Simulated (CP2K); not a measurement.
**U-revPBE-D3(BJ)/TZV2P-MOLOPT-PBE-GTH (core potential) run of CaI (SMILES [Ca][I])**

Aim: the vertical ionisation energy of CaI at U-revPBE-D3(BJ)/TZV2P-MOLOPT-PBE-GTH (core potential), from 2 runs. 

Program for the calculation: CP2K 2026.2.

2 further runs of the same task are left out: 2 that didn't finish.

**1. The system as given**

CaI: 2 atoms, total charge 0, spin state doublet. SMILES: `[Ca][I]`. The shape is that of a PBE0-D4/def2-TZVP optimisation.

Bond lengths: Ca1–I2 2.825 Å.

**2. The energy at U-revPBE-D3(BJ)/TZV2P-MOLOPT-PBE-GTH (core potential)**

molecule.xyz

```xyz
2

Ca     0.000000     0.000000     0.051180
I      0.000000     0.000000     2.876020
```

mol.inp

```
&GLOBAL
  PROJECT mol
  RUN_TYPE ENERGY
  PRINT_LEVEL MEDIUM
&END GLOBAL

&FORCE_EVAL
  METHOD Quickstep
  &DFT
    BASIS_SET_FILE_NAME BASIS_MOLOPT_UZH
    POTENTIAL_FILE_NAME POTENTIAL_UZH
    MULTIPLICITY 2
    SPIN_POLARIZED T
    &QS
      METHOD GPW
      EPS_DEFAULT 1.0E-10
    &END QS
    &MGRID
      CUTOFF 400
      REL_CUTOFF 50
      NGRIDS 4
    &END MGRID
    &POISSON
      PERIODIC NONE
      POISSON_SOLVER MULTIPOLE
    &END POISSON
    &SCF
      SCF_GUESS ATOMIC
      EPS_SCF 1.0E-06
      MAX_SCF 30
      &OT
        MINIMIZER DIIS
        PRECONDITIONER FULL_ALL
      &END OT
      &OUTER_SCF
        EPS_SCF 1.0E-06
        MAX_SCF 8
      &END OUTER_SCF
    &END SCF
    &XC
      &XC_FUNCTIONAL
        &PBE
          PARAMETRIZATION REVPBE
        &END PBE
      &END XC_FUNCTIONAL
      &VDW_POTENTIAL
        POTENTIAL_TYPE PAIR_POTENTIAL
        &PAIR_POTENTIAL
          TYPE DFTD3(BJ)
          PARAMETER_FILE_NAME dftd3.dat
          REFERENCE_FUNCTIONAL revPBE
          R_CUTOFF 15
        &END PAIR_POTENTIAL
      &END VDW_POTENTIAL
    &END XC
    &PRINT
      &MOMENTS
        PERIODIC F
        REFERENCE COM
        MAX_MOMENT 1
      &END MOMENTS
      &MO_CUBES
        NLUMO 5
        NHOMO -1
        WRITE_CUBE F
      &END MO_CUBES
      &HIRSHFELD OFF
      &END HIRSHFELD
    &END PRINT
  &END DFT
  &SUBSYS
    &CELL
      ABC 9.4 9.4 12.2
      PERIODIC NONE
    &END CELL
    &TOPOLOGY
      COORD_FILE_NAME molecule.xyz
      COORD_FILE_FORMAT XYZ
      &CENTER_COORDINATES
      &END CENTER_COORDINATES
    &END TOPOLOGY
    &KIND Ca
      BASIS_SET TZV2P-MOLOPT-PBE-GTH-q10
      POTENTIAL GTH-PBE-q10
    &END KIND
    &KIND I
      BASIS_SET TZV2P-MOLOPT-PBE-GTH-q7
      POTENTIAL GTH-PBE-q7
    &END KIND
  &END SUBSYS
&END FORCE_EVAL
```

Launch:

```sh
$ OMP_NUM_THREADS=1 cp2k.psmp -i mol.inp > mol.out 2>&1
```

What it wrote:

```text
CP2K| version string:                                       CP2K version 2026.2
[...]
 GLOBAL| Method name                                                        CP2K
[...]
 GLOBAL| Run type                                                         ENERGY
[...]
 DFT| Spin unrestricted (spin-polarized) Kohn-Sham calculation               UKS
 DFT| Multiplicity                                                             2
[...]
 DFT| Charge                                                                   0
[...]
 FUNCTIONAL| PBE:
[...]
 QS| Method:                                                                 GPW
[...]
 QS| Density cutoff [a.u.]:                                                200.0
[...]
 QS| Relative density cutoff [a.u.]:                                        25.0
[...]
                             - Atoms:                                          2
[...]
                             - Spherical basis functions:                     52
[...]
 Number of electrons:                                                          9
[...]
     1 OT DIIS     0.15E+00    2.4     0.06550094       -47.7343508416 -4.77E+01
[...]
    28 OT DIIS     0.15E+00    2.6     0.00000100       -48.2555088804 -9.81E-10
  *** SCF run converged in    28 steps ***
[...]
  Overlap energy of the core charge distribution:               0.00000000000002
  Self energy of the core charge distribution:               -102.10221768987647
  Core Hamiltonian energy:                                     22.86486487492452
  Hartree energy:                                              38.35924815611927
  Exchange-correlation energy:                                 -7.37317660817955
  Dispersion energy:                                           -0.00422761341049
  Total energy:                                               -48.25550888042270
[...]
                     Mulliken Population Analysis
 #  Atom  Element  Kind  Atomic population (alpha,beta) Net charge  Spin moment
       1     Ca       1         5.263684     4.280766     0.455551     0.982918
       2     I        2         3.736316     3.719234    -0.455551     0.017082
 # Total charge and spin        9.000000     8.000000    -0.000000     1.000000
[...]
  Dipole moment [Debye]
    X=  0.8257436E-05 Y=  0.3600779E-04 Z= -0.4366437E+01  Total=      4.3664367
[...]
 WARNING : did not converge in ot_eigensolver
 number of iterations          299  exceeded maximum
 current gradient / target gradient   2.5511668164902238E-004  /    1.0000000000000001E-005
[...]
 HOMO - LUMO gap [eV] :    2.886999
 ENERGY| Total FORCE_EVAL ( QS ) energy [hartree]            -48.255508880422703
[...]
```

Wall time 78 s (1 thread of Arm Neoverse V1, shared host); peak memory 1.1 GiB.

**3. The singlet cation**

run.inp

```
&GLOBAL
   PROJECT_NAME run
   RUN_TYPE ENERGY
   PRINT_LEVEL MEDIUM
&END GLOBAL

&FORCE_EVAL
   METHOD QUICKSTEP
   &DFT
      BASIS_SET_FILE_NAME BASIS_MOLOPT_UZH
      POTENTIAL_FILE_NAME POTENTIAL_UZH
      CHARGE 1
      &QS
         METHOD GPW
         EPS_DEFAULT 1.0E-10
      &END QS
      ! real-space grids
      &MGRID
         CUTOFF 400
         REL_CUTOFF 50
         NGRIDS 4
      &END MGRID
      &POISSON
         PERIODIC NONE
         POISSON_SOLVER MULTIPOLE
      &END POISSON
      &SCF
         SCF_GUESS ATOMIC
         EPS_SCF 1.0E-06
         MAX_SCF 150
         ADDED_MOS 3
         &DIAGONALIZATION
            ALGORITHM STANDARD
         &END DIAGONALIZATION
         &MIXING
            METHOD PULAY_MIXING
            ALPHA 0.3
            NBUFFER 8
         &END MIXING
      &END SCF
      ! exchange and correlation
      &XC
         &XC_FUNCTIONAL
            &PBE
               PARAMETRIZATION REVPBE
            &END PBE
         &END XC_FUNCTIONAL
         &VDW_POTENTIAL
            POTENTIAL_TYPE PAIR_POTENTIAL
            &PAIR_POTENTIAL
               TYPE DFTD3(BJ)
               PARAMETER_FILE_NAME dftd3.dat
               REFERENCE_FUNCTIONAL revPBE
               R_CUTOFF 15
            &END PAIR_POTENTIAL
         &END VDW_POTENTIAL
      &END XC
      &PRINT
         &MOMENTS
            PERIODIC F
            REFERENCE COM
            MAX_MOMENT 1
         &END MOMENTS
         &MO ON
            ENERGIES T
            OCCUPATION_NUMBERS T
            NDIGITS 6
            &EACH
               QS_SCF 0
            &END EACH
            ADD_LAST NUMERIC
         &END MO
         &HIRSHFELD OFF
         &END HIRSHFELD
      &END PRINT
   &END DFT
   &SUBSYS
      &CELL
         ABC 9.4 9.4 12.2
         PERIODIC NONE
      &END CELL
      &COORD
         Ca     4.700000     4.700000     4.687580
         I      4.700000     4.700000     7.512420
      &END COORD
      &KIND Ca
         BASIS_SET TZV2P-MOLOPT-PBE-GTH-q10
         POTENTIAL GTH-PBE-q10
      &END KIND
      &KIND I
         BASIS_SET TZV2P-MOLOPT-PBE-GTH-q7
         POTENTIAL GTH-PBE-q7
      &END KIND
   &END SUBSYS
&END FORCE_EVAL
```

Launch:

```sh
$ OMP_NUM_THREADS=1 cp2k.psmp -i run.inp -o run.out
```

What it wrote:

```text
CP2K| version string:                                       CP2K version 2026.2
[...]
 GLOBAL| Method name                                                        CP2K
[...]
 GLOBAL| Run type                                                         ENERGY
[...]
 DFT| Spin restricted Kohn-Sham (RKS) calculation                            RKS
 DFT| Multiplicity                                                             1
[...]
 DFT| Charge                                                                   1
[...]
 FUNCTIONAL| PBE:
[...]
 QS| Method:                                                                 GPW
[...]
 QS| Density cutoff [a.u.]:                                                200.0
[...]
 QS| Relative density cutoff [a.u.]:                                        25.0
[...]
                             - Atoms:                                          2
[...]
                             - Spherical basis functions:                     52
[...]
 Number of electrons:                                                         16
[...]
     1 NoMix/Diag. 0.30E+00    1.5     0.96860884       -47.3226931910 -4.73E+01
[...]
    19 Pulay/Diag. 0.30E+00    1.8     0.00000061       -48.0410279505 -3.18E-06
  *** SCF run converged in    19 steps ***
[...]
  Overlap energy of the core charge distribution:               0.00000000000002
  Self energy of the core charge distribution:               -102.10221768987647
  Core Hamiltonian energy:                                     22.71922873367831
  Hartree energy:                                              38.56482189229922
  Exchange-correlation energy:                                 -7.21863327317824
  Dispersion energy:                                           -0.00422761341049
  Total energy:                                               -48.04102795048765
[...]
                     Mulliken Population Analysis
 #  Atom  Element  Kind  Atomic population                           Net charge
       1     Ca       1          8.792369                              1.207631
       2     I        2          7.207631                             -0.207631
 # Total charge                             16.000000                  1.000000
[...]
  Dipole moment [Debye]
    X=  0.6518186E-10 Y=  0.6517513E-10 Z= -0.1428048E+02  Total=     14.2804835
 ENERGY| Total FORCE_EVAL ( QS ) energy [hartree]            -48.041027950487653
[...]
```

Wall time 33 s (1 thread of Arm Neoverse V1, shared host); peak memory 1.5 GiB.

**4. Summary of results**

Level: U-revPBE-D3(BJ)/TZV2P-MOLOPT-PBE-GTH (core potential).

```
                                          quantity          value
                         doublet CaI: total energy   -48.25551 Eh
                        doublet CaI: dipole moment         4.37 D
   doublet CaI: HOMO energy (highest over α and β)       -3.64 eV
    doublet CaI: LUMO energy (lowest over α and β)       -2.80 eV
                    doublet CaI: dispersion energy  -11.10 kJ/mol
                                 doublet CaI: ⟨S²⟩          0.750
                      singlet cation: total energy   -48.04103 Eh
                       singlet cation: HOMO energy      -10.27 eV
                       singlet cation: LUMO energy       -8.04 eV
                     singlet cation: HOMO–LUMO gap        2.23 eV
                 singlet cation: dispersion energy  -11.10 kJ/mol
vertical ionisation energy (to the singlet cation)       5.836 eV
```

The vertical ionisation energy comes to 5.84 eV (135 kcal/mol). 
